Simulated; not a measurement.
**BaGaGeH: one candidate structure**

Where does BaGaGeH go from the start given, LaNiPO type (P4/nmm, No. 129)?

Program: an electronic-structure code. Level of theory: DFT PBEsol, scalar-relativistic, plane waves, PAW. These are calculated values, not measurements.

### Step 1. The system as given

It takes space group P4/nmm (No. 129, tetragonal). Conventional cell: a = 4.438 Å, b = 4.438 Å, c = 8.885 Å, α = 90.00°, β = 90.00°, γ = 90.00°. Ba (site symmetry -4m2) has 4 Ge at 2.49 Å in its first shell of neighbours. Ga (site symmetry 4mm) is surrounded by 4 H at 2.60 Å. Ge (site symmetry 4mm) has 4 Ba at 2.49 Å in its first shell of neighbours. H (site symmetry -4m2) has 4 Ga at 2.60 Å in its first shell of neighbours.

Coordinates:

```
CELL_PARAMETERS angstrom
4.43801 0.00000 0.00000
0.00000 4.43801 0.00000
0.00000 0.00000 8.88458
ATOMIC_POSITIONS crystal
Ba 0.00000 0.00000 0.50000
Ba 0.50000 0.50000 0.50000
Ga 0.50000 0.00000 0.15310
Ga 0.00000 0.50000 0.84690
Ge 0.50000 0.00000 0.62600
Ge 0.00000 0.50000 0.37400
H 0.00000 0.00000 0.00000
H 0.50000 0.50000 0.00000
```

### Step 2. A first look at the start

File input.yaml:

```yaml
crystal:
  lattice:
    - [4.4380123671, 0.0, 0.0]
    - [0.0, 4.4380123671, 0.0]
    - [0.0, 0.0, 8.884580256]
  atoms:
    - { symbol: Ba, position: [0.0, 0.0, 0.5] }
    - { symbol: Ba, position: [0.5, 0.5, 0.5] }
    - { symbol: Ga, position: [0.5, 0.0, 0.1531] }
    - { symbol: Ga, position: [0.0, 0.5, 0.8469] }
    - { symbol: Ge, position: [0.5, 0.0, 0.626] }
    - { symbol: Ge, position: [0.0, 0.5, 0.374] }
    - { symbol: H, position: [0.0, 0.0, 0.0] }
    - { symbol: H, position: [0.5, 0.5, 0.0] }
basis:
  ecutwfc: 420
kpoints:
  mp_grid: { grid: [4, 4, 2] }
hamiltonian:
  xc: pbesol
scf:
  occupations: { method: gaussian, width: 0.1 }
  lower_state_search: "off"
output:
  forces: true
  stress: true
  eigenvalues: true
```

Started as:

```bash
> dft run input.yaml --threads 1 --pin off --max-ram 2560MiB --backend cpu --events-out ev --progress --plain --runs-dir out
```

What it wrote (excerpt; [...] marks lines left out):

```text
Warning: RAYON_NUM_THREADS=1 ignored (pool sized by the plan → 1); use --threads N
[...]
Pseudopotentials: kind: paw
Pseudopotential: Ba, paw, valence charge 10, recommended cutoff 420 eV (normal), Ba.paw
Pseudopotential: Ga, paw, valence charge 13, recommended cutoff 420 eV (normal), Ga.paw
Pseudopotential: Ge, paw, valence charge 14, recommended cutoff 420 eV (normal), Ge.paw
Pseudopotential: H, paw, valence charge 1, recommended cutoff 420 eV (normal), H.paw
Functional definition: PBEsol
[...]
Crystal: 8 atoms, lattice volume = 174.990 Å³
Basis set: ecut = 420 eV, 3429 PW (Γ), exchange–correlation on 60×60×120 points (8 copies of the dense FFT grid, shifted against one another)
[...]
Entropy (-TS):   -0.020315 eV (-2.539 meV/atom)
Fermi energy:    7.850612 eV
[...]
--- Forces (eV/Å), atoms counted from 1 ---
  atom   1  Ba     0.00000000     0.00000000     0.00000000
  atom   2  Ba     0.00000000     0.00000000     0.00000000
  atom   3  Ga     0.00000000     0.00000000    -0.86495636
  atom   4  Ga     0.00000000     0.00000000     0.86495636
  atom   5  Ge     0.00000000     0.00000000     7.95242400
  atom   6  Ge     0.00000000     0.00000000    -7.95242400
  atom   7  H      0.00000000     0.00000000     0.00000000
  atom   8  H      0.00000000     0.00000000    -0.00000000
[...]
--- Stress (GPa, compression-positive) ---
       30.802609       0.000000       0.000000
        0.000000      30.802609       0.000000
        0.000000       0.000000      10.097472
  P = ⅓ Tr σ = 23.9009 GPa (239.009 kbar)
--- Band table (eV; the first three rows and the last of 12) ---
[...]
```

Run time: 8.8 s. Hardware: 1 thread of Arm Neoverse V1, shared host; peak memory 0.44 GiB.

From the probe: pressure 23.9 GPa, largest force 7.95 eV/Å, gap on this mesh none (metal). With stress or forces this large, a rough relaxation on a coarse mesh goes ahead of the careful one.

(Continued in part 2 of 4.)
